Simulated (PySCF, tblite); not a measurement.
# C₄H₁₃BrOSi₂: geometry, infrared bands and NMR shifts

Wanted: the infrared bands and NMR shifts of C₄H₁₃BrOSi₂ (`CCO[Si@H](Br)CC[SiH3]`), by calculation.

Computed with tblite 0.8.0 and PySCF 2.14.0, with density-fitted response routines of our own, on a single molecule in the gas phase. Atoms are numbered from 0 throughout.

### Step 1. The starting structure

21 atoms, charge 0, multiplicity 1; geometry from: force field or distance geometry start.

Bonds of the start (Å): C0–C1 1.52, C1–O2 1.37, O2–Si3 1.68, Si3–Br4 2.27, Si3–C5 1.87, C5–C6 1.51, C6–Si7 1.87, C0–H8 1.12, C0–H9 1.12, C0–H10 1.12, C1–H11 1.10, C1–H12 1.12, Si3–H13 1.48, C5–H14 1.13, C5–H15 1.12, C6–H16 1.12, C6–H17 1.11, Si7–H18 1.49, Si7–H19 1.48, Si7–H20 1.46.

### Step 2. Relaxing the molecule with GFN2-xTB

Job settings and geometry (Å):

```
{"job": {"kind": "relax", "xc": "GFN2-xTB", "basis": "xTB"}, "charge": 0, "multiplicity": 1}
C     -3.636100     0.756900     0.224800
C     -2.585400    -0.333300     0.280800
O     -1.554500     0.022000    -0.549200
Si    -0.263600    -1.048400    -0.648000
Br    -0.806100    -3.147100     0.031400
C      1.139700    -0.360500     0.370600
C      2.219600     0.157600    -0.556100
Si     3.646500     0.861700     0.434300
H     -3.403200     1.560500     0.963300
H     -3.584300     1.230600    -0.788500
H     -4.659300     0.375000     0.456500
H     -3.070000    -1.246500    -0.100000
H     -2.287100    -0.479100     1.347600
H      0.162000    -1.141800    -2.058500
H      0.741300     0.483700     1.008400
H      1.498900    -1.147300     1.086400
H      1.785800     0.984300    -1.183500
H      2.593500    -0.657700    -1.207600
H      4.529400    -0.224700     0.932600
H      3.153700     1.546400     1.647900
H      4.370300     1.824500    -0.384100
```

Launch:

```sh
OMP_NUM_THREADS=1 python probes_run.py task.json out
```

The driver reads the jobs from task.json and runs them one after another.

Log:

```text
step      E/eV     max force
  0    -731.28852    2.495
  1    -731.51957    0.991
  2    -731.59327    0.721
  3    -731.63368    0.457
  4    -731.66017    0.364
  5    -731.67486    0.306
  6    -731.68968    0.243
  7    -731.70288    0.296
  8    -731.71346    0.269
  9    -731.72125    0.180
 10    -731.72789    0.202
 11    -731.73484    0.245
 12    -731.74282    0.236
 13    -731.75062    0.222
 14    -731.75725    0.204
 15    -731.76287    0.190
 16    -731.76801    0.165
 17    -731.77267    0.152
 18    -731.77662    0.154
 19    -731.77981    0.125
 20    -731.78256    0.125
 21    -731.78544    0.114
 22    -731.78873    0.144
 23    -731.79198    0.158
 24    -731.79459    0.115
 25    -731.79664    0.098
 26    -731.79846    0.102
 27    -731.80024    0.096
 28    -731.80184    0.091
 29    -731.80328    0.095
 30    -731.80496    0.118
 31    -731.80744    0.155
 32    -731.81061    0.138
 33    -731.81332    0.113
 34    -731.81521    0.096
 35    -731.81672    0.089
 36    -731.81819    0.108
 37    -731.82003    0.104
 38    -731.82178    0.082
 39    -731.82309    0.079
 40    -731.82402    0.068
 41    -731.82478    0.064
 42    -731.82551    0.067
 43    -731.82629    0.070
 44    -731.82721    0.067
 45    -731.82859    0.058
 46    -731.82906    0.048
 47    -731.82967    0.049
 48    -731.82997    0.043
 49    -731.83032    0.037
 50    -731.83066    0.041
 51    -731.83104    0.042
 52    -731.83143    0.051
 53    -731.83186    0.054
 54    -731.83233    0.051
 55    -731.83286    0.058
 56    -731.83344    0.055
 57    -731.83415    0.061
 58    -731.83493    0.048
 59    -731.83558    0.046
 60    -731.83606    0.053
 61    -731.83660    0.062
 62    -731.83739    0.068
 63    -731.83833    0.074
 64    -731.83915    0.055
 65    -731.83990    0.063
 66    -731.84057    0.084
 67    -731.84135    0.095
 68    -731.84248    0.064
 69    -731.84329    0.062
 70    -731.84413    0.067
 71    -731.84532    0.096
 72    -731.84676    0.115
 73    -731.84810    0.088
 74    -731.84907    0.073
 75    -731.84988    0.091
 76    -731.85090    0.096
 77    -731.85242    0.082
 78    -731.85363    0.061
 79    -731.85439    0.055
 80    -731.85514    0.065
 81    -731.85594    0.069
 82    -731.85699    0.099
 83    -731.85769    0.121
 84    -731.85917    0.086
 85    -731.86041    0.062
 86    -731.86155    0.070
 87    -731.86253    0.083
 88    -731.86384    0.079
 89    -731.86559    0.098
 90    -731.86759    0.095
 91    -731.86935    0.091
 92    -731.87084    0.109
 93    -731.87177    0.101
 94    -731.87307    0.080
 95    -731.87450    0.093
 96    -731.87586    0.074
 97    -731.87688    0.068
 98    -731.87793    0.073
 99    -731.87934    0.089
100    -731.88205    0.148
101    -731.88560    0.163
102    -731.88946    0.147
103    -731.89259    0.111
104    -731.89455    0.129
105    -731.89464    0.218
106    -731.89853    0.129
107    -731.90048    0.092
108    -731.90288    0.107
109    -731.90444    0.100
110    -731.90546    0.071
111    -731.90606    0.058
112    -731.90656    0.044
113    -731.90712    0.049
114    -731.90770    0.040
115    -731.90806    0.041
116    -731.90854    0.047
117    -731.90892    0.041
118    -731.90932    0.039
119    -731.90972    0.036
120    -731.91020    0.044
121    -731.91076    0.061
122    -731.91136    0.061
123    -731.91195    0.059
124    -731.91261    0.059
125    -731.91337    0.081
126    -731.91451    0.094
127    -731.91570    0.089
128    -731.91650    0.063
129    -731.91702    0.045
130    -731.91736    0.043
131    -731.91771    0.044
132    -731.91822    0.047
133    -731.91902    0.048
134    -731.91970    0.042
135    -731.92019    0.036
136    -731.92055    0.032
137    -731.92085    0.036
138    -731.92112    0.036
139    -731.92140    0.037
140    -731.92174    0.042
141    -731.92219    0.047
142    -731.92279    0.055
143    -731.92346    0.051
144    -731.92411    0.049
145    -731.92467    0.045
146    -731.92509    0.036
147    -731.92548    0.039
148    -731.92587    0.038
149    -731.92625    0.041
150    -731.92670    0.041
151    -731.92728    0.053
152    -731.92807    0.089
153    -731.92906    0.104
154    -731.93029    0.095
155    -731.93185    0.082
156    -731.93391    0.099
157    -731.93540    0.148
158    -731.93852    0.154
159    -731.94077    0.153
160    -731.94371    0.105
161    -731.94511    0.093
162    -731.94735    0.080
163    -731.94856    0.076
164    -731.95012    0.089
165    -731.95117    0.107
166    -731.95180    0.134
167    -731.95319    0.086
168    -731.95436    0.084
169    -731.95577    0.078
170    -731.95708    0.074
171    -731.95849    0.060
172    -731.95951    0.064
173    -731.96024    0.070
174    -731.96100    0.069
175    -731.96206    0.056
176    -731.96291    0.103
177    -731.96370    0.046
178    -731.96419    0.043
179    -731.96473    0.046
180    -731.96509    0.052
181    -731.96573    0.038
182    -731.96614    0.048
183    -731.96647    0.035
184    -731.96680    0.033
185    -731.96716    0.039
186    -731.96748    0.043
187    -731.96779    0.045
188    -731.96814    0.036
189    -731.96855    0.055
190    -731.96911    0.062
191    -731.96985    0.048
192    -731.97040    0.038
193    -731.97078    0.046
194    -731.97115    0.059
195    -731.97156    0.061
196    -731.97216    0.059
197    -731.97296    0.039
198    -731.97350    0.060
199    -731.97424    0.061
200    -731.97511    0.064
201    -731.97630    0.072
202    -731.97723    0.143
203    -731.97726    0.136
204    -731.97939    0.077
205    -731.98037    0.079
206    -731.98214    0.063
207    -731.98282    0.062
208    -731.98419    0.058
209    -731.98511    0.099
210    -731.98572    0.071
211    -731.98630    0.077
212    -731.98689    0.065
213    -731.98728    0.051
214    -731.98773    0.064
215    -731.98836    0.068
216    -731.98910    0.066
217    -731.98999    0.066
218    -731.99103    0.070
219    -731.99221    0.102
220    -731.99341    0.089
221    -731.99445    0.077
222    -731.99512    0.048
223    -731.99556    0.046
224    -731.99588    0.034
225    -731.99608    0.028
226    -731.99621    0.033
227    -731.99633    0.026
228    -731.99647    0.028
229    -731.99660    0.028
230    -731.99671    0.034
231    -731.99682    0.029
232    -731.99693    0.023
233    -731.99703    0.019
234    -731.99711    0.021
235    -731.99718    0.022
236    -731.99727    0.021
237    -731.99739    0.023
238    -731.99760    0.031
239    -731.99791    0.035
240    -731.99827    0.037
241    -731.99861    0.033
242    -731.99893    0.037
243    -731.99923    0.055
244    -731.99953    0.049
245    -731.99979    0.037
246    -732.00003    0.036
247    -732.00022    0.034
248    -732.00039    0.038
249    -732.00049    0.025
250    -732.00056    0.018
251    -732.00061    0.017
252    -732.00067    0.018
253    -732.00073    0.015
254    -732.00076    0.009
```

Along the way: (not every step is listed)

```csv
step,energy from step 0 (eV),largest force (eV/Å)
0,0.0000,2.4948
1,-0.2311,0.9910
2,-0.3048,0.7212
3,-0.3452,0.4571
4,-0.3717,0.3635
5,-0.3863,0.3061
6,-0.4012,0.2426
7,-0.4144,0.2955
8,-0.4249,0.2692
32,-0.5221,0.1377
56,-0.5449,0.0548
80,-0.5666,0.0651
104,-0.6060,0.1288
128,-0.6280,0.0628
152,-0.6396,0.0887
176,-0.6744,0.1033
200,-0.6866,0.0639
224,-0.7074,0.0343
248,-0.7119,0.0381
249,-0.7120,0.0246
250,-0.7120,0.0177
251,-0.7121,0.0171
252,-0.7122,0.0182
253,-0.7122,0.0149
254,-0.7122,0.0087
```

Distances of close pairs at the start and the end, largest changes first:

```csv
bond,before (Å),after (Å),change (Å)
O2–Si3,1.680,1.609,-0.071
Si3–Br4,2.272,2.225,-0.046
C5–H14,1.131,1.090,-0.040
C6–H16,1.125,1.092,-0.033
C0–H9,1.120,1.088,-0.032
C1–O2,1.370,1.402,+0.032
C0–H10,1.116,1.086,-0.030
C5–H15,1.123,1.093,-0.030
```

The next job starts from the end point, and lists it.

### Step 3. Infrared spectrum with GFN2-xTB

Job settings and geometry (Å):

```
{"job": {"kind": "ir", "xc": "GFN2-xTB", "basis": "xTB"}, "charge": 0, "multiplicity": 1}
C     -3.751693     0.128555    -0.237048
C     -2.902373    -0.599621     0.790226
O     -1.581082    -0.131726     0.825689
Si    -0.459163    -0.123997    -0.327456
Br    -0.493656    -2.100062    -1.350569
C      1.203262     0.102250     0.529700
C      2.327017     0.308967    -0.483523
Si     4.037753     0.456909     0.337290
H     -3.706596     1.201621    -0.068091
H     -3.392692    -0.084077    -1.241407
H     -4.783575    -0.201036    -0.158779
H     -2.892244    -1.673737     0.568737
H     -3.304893    -0.450712     1.796630
H     -0.730480     0.821591    -1.405157
H      1.158111     0.957968     1.203942
H      1.430706    -0.767280     1.150966
H      2.116269     1.205051    -1.071504
H      2.336342    -0.523049    -1.191784
H      4.351454    -0.803073     1.012287
H      3.993760     1.543397     1.320260
H      5.034850     0.749005    -0.691477
```

Log:

```text
mode    cm-1     km/mol
  1      29.4      0.36
  2      37.0      1.93
  3      50.0      1.02
  4      61.9      1.00
  5      80.9      5.11
  6     117.6      1.54
  7     126.7      0.74
  8     169.0      3.66
  9     207.1      7.25
 10     230.0      5.47
 11     251.1     15.07
 12     296.9      7.07
 13     408.4     22.80
 14     439.8      7.83
 15     510.7     38.08
 16     537.6     65.68
 17     670.8     67.26
 18     703.9    122.92
 19     713.9    162.67
 20     745.0     86.71
 21     774.2     64.90
 22     776.8    296.61
 23     787.8    177.60
 24     792.2    559.91
 25     806.9      9.59
 26     832.8      3.05
 27     834.5      8.93
 28     986.4     39.54
 29    1070.2     27.71
 30    1075.0     43.84
 31    1094.0      5.14
 32    1147.5     45.87
 33    1162.5    272.56
 34    1204.6     36.19
 35    1262.1      2.16
 36    1267.4      0.52
 37    1322.2      1.19
 38    1339.7      4.41
 39    1403.0     14.73
 40    1477.3      4.05
 41    1479.8      3.74
 42    1482.2      3.99
 43    1491.4      1.35
 44    1491.9      1.09
 45    2249.7    300.00
 46    2271.2    201.51
 47    2280.3    255.94
 48    2285.6    339.96
 49    2914.1     35.24
 50    2948.9      2.75
 51    2953.2     32.45
 52    2957.2     89.78
 53    2971.6     34.39
 54    2983.4     25.83
 55    3037.2     42.06
 56    3042.6     15.67
 57    3053.2     18.33
```

Which atoms move in the most intense modes:

```csv
cm⁻¹,km/mol,atoms
777,296.6,"H20 41 %, H19 19 %, H18 13 %"
788,177.6,"H19 47 %, H18 41 %"
792,559.9,"Si7 20 %, H19 18 %, H18 17 %, H20 17 %"
1162,272.6,"O2 43 %, C1 33 %"
2250,300.0,H19 96 %
2271,201.5,H18 96 %
2280,255.9,H20 90 %
2286,340.0,H13 89 %
```

### Step 4. Nuclear shieldings: PBE0/pcSseg-1

Same as in step 3 but for these lines:

```diff
@@ -1,2 +1,2 @@
-{"job": {"kind": "ir", "xc": "GFN2-xTB", "basis": "xTB"}, "charge": 0, "multiplicity": 1}
+{"job": {"kind": "nmr", "xc": "PBE0", "basis": "pcSseg-1"}, "charge": 0, "multiplicity": 1}
 C     -3.751693     0.128555    -0.237048
```

With the program's defaults for keys left out, this is: GIAO PBE0/pcSseg-1 NMR shielding, non-relativistic, gas phase.

Log:

```text
coarse grid: 78192 points
cycle   1  E = -3387.4460288355  dE = -5.614e-01  |g| = 9.863e-01  |ddm| = 4.065e+00
cycle   2  E = -3387.3219449445  dE =  1.241e-01  |g| = 1.140e+00  |ddm| = 1.515e+00
cycle   3  E = -3387.5452206064  dE = -2.233e-01  |g| = 2.769e-01  |ddm| = 1.182e+00
cycle   4  E = -3387.5577359150  dE = -1.252e-02  |g| = 6.347e-02  |ddm| = 2.322e-01
cycle   5  E = -3387.5585899881  dE = -8.541e-04  |g| = 1.844e-02  |ddm| = 6.541e-02
cycle   6  E = -3387.5586665407  dE = -7.655e-05  |g| = 3.462e-03  |ddm| = 1.756e-02
cycle   7  E = -3387.5586691473  dE = -2.607e-06  |g| = 1.202e-03  |ddm| = 4.172e-03
final grid: 162808 points
cycle   8  E = -3387.5587143697  dE =  4.760e-08  |g| = 1.368e-03  |ddm| = 2.881e-03
cycle   9  E = -3387.5587141209  dE =  2.489e-07  |g| = 1.674e-03  |ddm| = 2.846e-03
cycle  10  E = -3387.5587148496  dE = -7.287e-07  |g| = 9.716e-05  |ddm| = 1.621e-03
cycle  11  E = -3387.5587148519  dE = -2.358e-09  |g| = 8.480e-06  |ddm| = 9.134e-05
cycle  12  E = -3387.5587148519  dE = -2.001e-11  |g| = 2.785e-06  |ddm| = 1.380e-05
converged SCF energy = -3387.5587148519

GIAO shielding tensors (ppm)
atom      isotropic    diamagn.    paramagn.     s11        s22        s33       span
  0 C      167.876     249.022     -81.146    152.693    166.294    184.641     31.949
  1 C      124.003     239.586    -115.582     93.147    110.219    168.644     75.497
  2 O      265.444     402.408    -136.964    215.426    281.654    299.250     83.825
  3 Si     350.062     882.378    -532.315    308.513    342.517    399.158     90.645
  4 Br    2667.069    3128.503    -461.434   2474.692   2601.676   2924.838    450.147
  5 C      168.693     258.269     -89.576    159.391    164.017    182.671     23.280
  6 C      185.818     251.790     -65.972    175.379    187.856    194.220     18.841
  7 Si     414.663     878.554    -463.892    383.341    392.623    468.023     84.682
  8 H       30.344      29.655       0.688     26.662     28.385     35.984      9.322
  9 H       30.121      30.384      -0.263     25.234     31.709     33.420      8.185
 10 H       30.670      25.640       5.030     26.728     27.028     38.255     11.526
 11 H       27.283      29.566      -2.283     22.624     27.637     31.589      8.964
 12 H       27.575      28.349      -0.774     21.832     27.041     33.852     12.020
 13 H       25.963      32.367      -6.404     22.777     23.989     31.122      8.346
 14 H       30.655      35.566      -4.911     24.774     30.910     36.281     11.507
 15 H       30.754      35.356      -4.602     26.270     31.159     34.833      8.564
 16 H       31.229      32.091      -0.862     25.609     30.387     37.691     12.082
 17 H       30.930      31.963      -1.033     24.030     32.369     36.390     12.360
 18 H       27.920      28.103      -0.183     24.343     26.598     32.819      8.476
 19 H       27.948      28.082      -0.134     24.422     26.337     33.084      8.662
 20 H       27.684      27.344       0.340     23.962     25.269     33.821      9.859
```

Run time: 2.6 min. Hardware: 1 thread of Intel Xeon at 2.50GHz, shared host; peak memory 1.1 GiB.

Shifts follow as δ = σ(reference) − σ, with reference shieldings (ppm) from runs at the same level and on the same kind of geometry: ¹H TMS 31.72, ¹³C TMS 186.9, ²⁹Si TMS 349.2, ¹⁷O H2O 336.1, ⁷⁹Br HBr 2622. The references are single molecules in the gas phase, so shifts against H2O, NH3, PH3, H3PO4 or CFCl3 are not on the usual liquid scales and can be off by tens of ppm. Atoms listed in one row are averaged.

```csv
atoms,environment,σ (ppm),δ (ppm),δ scaled to CDCl3
C1,sp3 CH2 bonded to O,124.0,62.9,59.5
C0,methyl carbon,167.9,19.0,16.7
C5,sp3 CH2 bonded to Si,168.7,18.2,15.9
C6,sp3 CH2 bonded to Si,185.8,1.1,-0.8
H13,"hydrogen on a silicon bonded to C, Br, O",25.96,5.75,–
H11,hydrogen on an sp3 CH2 bonded to O,27.28,4.43,4.29
H12,hydrogen on an sp3 CH2 bonded to O,27.57,4.14,4.01
"H18, H19, H20",hydrogen on a silicon bonded to C,27.85,3.87,–
"H8, H9, H10",hydrogen on a methyl carbon,30.38,1.34,1.37
H14,hydrogen on an sp3 CH2 bonded to Si,30.66,1.06,1.11
H15,hydrogen on an sp3 CH2 bonded to Si,30.75,0.96,1.01
H17,hydrogen on an sp3 CH2 bonded to Si,30.93,0.79,0.85
H16,hydrogen on an sp3 CH2 bonded to Si,31.23,0.49,0.57
O2,"oxygen bonded to C, Si",265.4,70.6,–
Si3,"silicon bonded to C, Br, O, H",350.1,-0.9,–
Si7,"silicon bonded to C, 3 H",414.7,-65.5,–
Br4,bromine bonded to Si,2667,-45,–
```

The scaled column applies a straight-line fit of computed shieldings to shifts measured in CDCl3, with any fitted terms for Cl, Br or S neighbours (root-mean-square error 0.16 ppm for H, 1.9 ppm for C).

The run also stored atomic charges by several schemes (e):

```csv
atoms,Mulliken,IAO,Hirshfeld,ESP fit
C0,-0.33,-0.44,-0.12,-0.28
C1,0.05,-0.04,0.01,0.33
O2,-0.62,-0.63,-0.22,-0.44
Si3,1.03,1.08,0.40,0.40
Br4,-0.41,-0.30,-0.12,-0.18
C5,-0.54,-0.55,-0.16,-0.17
C6,-0.56,-0.53,-0.16,-0.11
Si7,0.51,0.61,0.32,0.37
```

Mayer bond orders: C0–C1 1.06, C1–O2 0.86, O2–Si3 1.04, Si3–Br4 0.85, Si3–C5 0.91, C5–C6 1.02, C6–Si7 0.92.

### Step 5. What came out

```
                                                              quantity                                                     value
                             strongest single infrared mode (GFN2-xTB)                                      792 cm⁻¹, 560 km/mol
                                          zero-point energy (GFN2-xTB)                                             99.6 kcal/mol
                                ¹³C shifts against TMS (PBE0/pcSseg-1)                                 62.9, 19.0, 18.2, 1.1 ppm
¹H shifts against TMS (PBE0/pcSseg-1, means over atoms taken as alike)  5.75, 4.43, 4.14, 3.87, 1.34, 1.06, 0.96, 0.79, 0.49 ppm
                                ¹⁷O shifts against H2O (PBE0/pcSseg-1)                                                  70.6 ppm
                               ²⁹Si shifts against TMS (PBE0/pcSseg-1)                                           -0.9, -65.5 ppm
                               ⁷⁹Br shifts against HBr (PBE0/pcSseg-1)                                                   -45 ppm
```

Relaxing lowered the energy by 0.712 eV in 254 steps; the close pair that moved most is O2–Si3, from 1.680 to 1.609 Å. All 57 modes are real, so the xTB geometry is a minimum. The strongest single mode, at 792 cm⁻¹, has its largest shares on Si7, H19, H18 and H20 (the list is cut at 4 atoms). GFN2-xTB is a fitted tight-binding method: band positions and strengths are rough. Its intensities can rank the bands wrongly. The most deshielded carbon is C1 (sp3 CH2 bonded to O), at 62.9 ppm: deshielded by the electronegative neighbour. At PBE0/pcSseg-1: The largest span, 450 ppm, is at Br4, where the paramagnetic term is -461 ppm. Spin-orbit coupling is left out, which matters for shieldings and couplings at and beside the heavy atoms.
